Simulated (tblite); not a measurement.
**C4H6Se (SMILES C=CCC=[Se]): GFN2-xTB (ALPB nitromethane)**

Aim: the vertical singlet–triplet gap of C4H6Se at GFN2-xTB (ALPB nitromethane), from 2 runs. The job is set up through an ASE script.

The results are computed with tblite 0.8.0.

4 further runs of the same task are left out: 4 set aside as unsound or not needed.

### Step 1. Starting point

C4H6Se has 11 atoms, charge 0, and is taken as a singlet. SMILES: `C=CCC=[Se]`. Geometry: a GFN2-xTB relaxation, a rough one for these elements and not checked as a minimum. This is one conformer, not always the lowest.

Bond lengths: C1–C2 1.319 Å, C2–C3 1.505 Å, C3–C4 1.486 Å, C4–Se5 1.751 Å, C1–H6 1.077 Å, C1–H7 1.078 Å, C2–H8 1.082 Å, C3–H9 1.092 Å, C3–H10 1.094 Å, C4–H11 1.087 Å. Some angles: C1–C2–C3 124.2°, C2–C3–C4 108.4°, C3–C4–Se5 125.7°, C1–C2–H8 120.9°, C3–C2–H8 114.8°, C2–C1–H6 121.7°, C2–C1–H7 122.0°, C2–C3–H9 110.0°, C2–C3–H10 109.2°, C4–C3–H9 110.3°.

### Step 2. The energy at GFN2-xTB (ALPB nitromethane)

Contents of xtb_job.py:

```python
"""GFN2-xTB single point with ASE"""
import json
import numpy as np
from ase import Atom, Atoms
from tblite.ase import TBLite
from ase.units import Debye

system = Atoms([
    Atom("C", (0.034190, 1.718060, 0.633130)),
    Atom("C", (0.046150, 0.805010, -0.318640)),
    Atom("C", (0.580580, -0.590960, -0.146170)),
    Atom("C", (-0.567810, -1.534040, -0.135830)),
    Atom("Se", (-0.916400, -2.733770, -1.363200)),
    Atom("H", (-0.365580, 2.703750, 0.467440)),
    Atom("H", (0.432240, 1.523490, 1.615840)),
    Atom("H", (-0.367440, 1.015660, -1.295710)),
    Atom("H", (1.262280, -0.834020, -0.963260)),
    Atom("H", (1.113580, -0.657760, 0.806390)),
    Atom("H", (-1.251800, -1.415430, 0.700000)),
])
start = system.get_positions()

system.calc = TBLite(
    method="GFN2-xTB",
    spin_polarization=1.0,
    solvation=("alpb", "nitromethane"),
)
print(f"Potential energy: {system.get_potential_energy():.6f} eV")
print(f"Dipole: {np.linalg.norm(system.get_dipole_moment()) / Debye:.4f} D")
print("Charges:", np.round(system.get_charges(), 4))
json.dump(dict(energy=system.get_potential_energy(), forces=system.get_forces().tolist(), dipole=system.get_dipole_moment().tolist(), charges=system.get_charges().tolist(),
               symbols=system.get_chemical_symbols(), start=start.tolist(), final=system.positions.tolist()), open("results.json", "w"))
```

Launch:

```console
python xtb_job.py
```

The log of the run:

```text
------------------------------------------------------------
  cycle        total energy    energy error   density error
------------------------------------------------------------
      1     -14.71776087574  -1.4924198E+01   1.4035291E-01
      2     -14.71842142702  -6.6055128E-04   1.0579238E-01
      3     -14.71431074567   4.1106814E-03   5.4626397E-02
      4     -14.73478455471  -2.0473809E-02   5.5975256E-03
      5     -14.73476761255   1.6942155E-05   2.1751926E-03
      6     -14.73480271617  -3.5103612E-05   1.3787004E-03
      7     -14.73481523661  -1.2520449E-05   5.8954088E-04
      8     -14.73481569222  -4.5560865E-07   2.3418506E-04
      9     -14.73481594650  -2.5427890E-07   5.9979605E-05
     10     -14.73481594811  -1.6076083E-09   3.3735675E-05
     11     -14.73481595125  -3.1417962E-09   7.2797899E-06
------------------------------------------------------------

 total:                                   0.006 sec
Potential energy: -400.954765 eV
Dipole: 3.4923 D
Charges: [-0.09   -0.0192 -0.061   0.0505 -0.2329  0.0508  0.0508  0.044   0.07
  0.0769  0.0601]
```

Wall time 0.18 s (1 thread of Arm Neoverse V1, shared host).

### Step 3. The triplet at the same level

Contents of job.py:

```python
import json
import numpy as np
from ase import Atom, Atoms
from tblite.ase import TBLite
from ase.units import Debye

atoms = Atoms([
    Atom("C", (0.034190, 1.718060, 0.633130)),
    Atom("C", (0.046150, 0.805010, -0.318640)),
    Atom("C", (0.580580, -0.590960, -0.146170)),
    Atom("C", (-0.567810, -1.534040, -0.135830)),
    Atom("Se", (-0.916400, -2.733770, -1.363200)),
    Atom("H", (-0.365580, 2.703750, 0.467440)),
    Atom("H", (0.432240, 1.523490, 1.615840)),
    Atom("H", (-0.367440, 1.015660, -1.295710)),
    Atom("H", (1.262280, -0.834020, -0.963260)),
    Atom("H", (1.113580, -0.657760, 0.806390)),
    Atom("H", (-1.251800, -1.415430, 0.700000)),
])
start = atoms.get_positions()

atoms.calc = TBLite(
    method="GFN2-xTB",
    charge=0,
    multiplicity=3,
    spin_polarization=1.0,
    solvation=("alpb", "nitromethane"),
)
print(f"Energy: {atoms.get_potential_energy():.6f} eV")
print(f"Dipole: {np.linalg.norm(atoms.get_dipole_moment()) / Debye:.4f} D")
print("Charges:", np.round(atoms.get_charges(), 4))
json.dump(dict(energy=atoms.get_potential_energy(), forces=atoms.get_forces().tolist(), dipole=atoms.get_dipole_moment().tolist(), charges=atoms.get_charges().tolist(),
               symbols=atoms.get_chemical_symbols(), start=start.tolist(), final=atoms.positions.tolist()), open("results.json", "w"))
```

Launch:

```console
python job.py
```

The log of the run:

```text
------------------------------------------------------------
  cycle        total energy    energy error   density error
------------------------------------------------------------
      1     -14.67053825431  -1.4876976E+01   2.1010101E-01
      2     -14.67778317246  -7.2449182E-03   1.2222753E-01
      3     -14.67196447062   5.8187018E-03   3.3363931E-02
      4     -14.67949562502  -7.5311544E-03   7.8280764E-03
      5     -14.67964899850  -1.5337348E-04   4.7293024E-03
      6     -14.67980584622  -1.5684771E-04   1.9902294E-03
      7     -14.67981334888  -7.5026587E-06   8.9197867E-04
      8     -14.67981424368  -8.9480722E-07   2.2905589E-04
      9     -14.67981429713  -5.3440539E-08   1.2928258E-04
     10     -14.67981431759  -2.0459757E-08   4.4425620E-05
     11     -14.67981431999  -2.3997977E-09   1.8463152E-05
------------------------------------------------------------

 total:                                   0.006 sec
Energy: -399.458094 eV
Dipole: 1.3623 D
Charges: [-0.0934 -0.0268 -0.0446 -0.0643 -0.0365  0.0405  0.0413  0.0373  0.0466
  0.0512  0.0486]
```

Wall time 0.18 s (1 thread of Arm Neoverse V1, shared host).

### Step 4. Outcome

Level: GFN2-xTB (ALPB nitromethane).

| quantity | value |
| --- | --- |
| singlet: total energy | -14.73482 Eh |
| singlet: dipole moment | 3.49 D |
| singlet: largest force on an atom | 0.215 eV/Å |
| triplet: total energy | -14.67981 Eh |
| triplet: dipole moment | 1.36 D |
| triplet: largest force on an atom | 2.275 eV/Å |
| vertical energy of the triplet above the singlet | 1.497 eV |

In words: At this shape the triplet lies 1.50 eV (35 kcal/mol) above the singlet. Mulliken charges (singlet) run from -0.23 on Se5 to +0.08 on H10. Mulliken charges (triplet) run from -0.09 on C1 to +0.05 on H10.
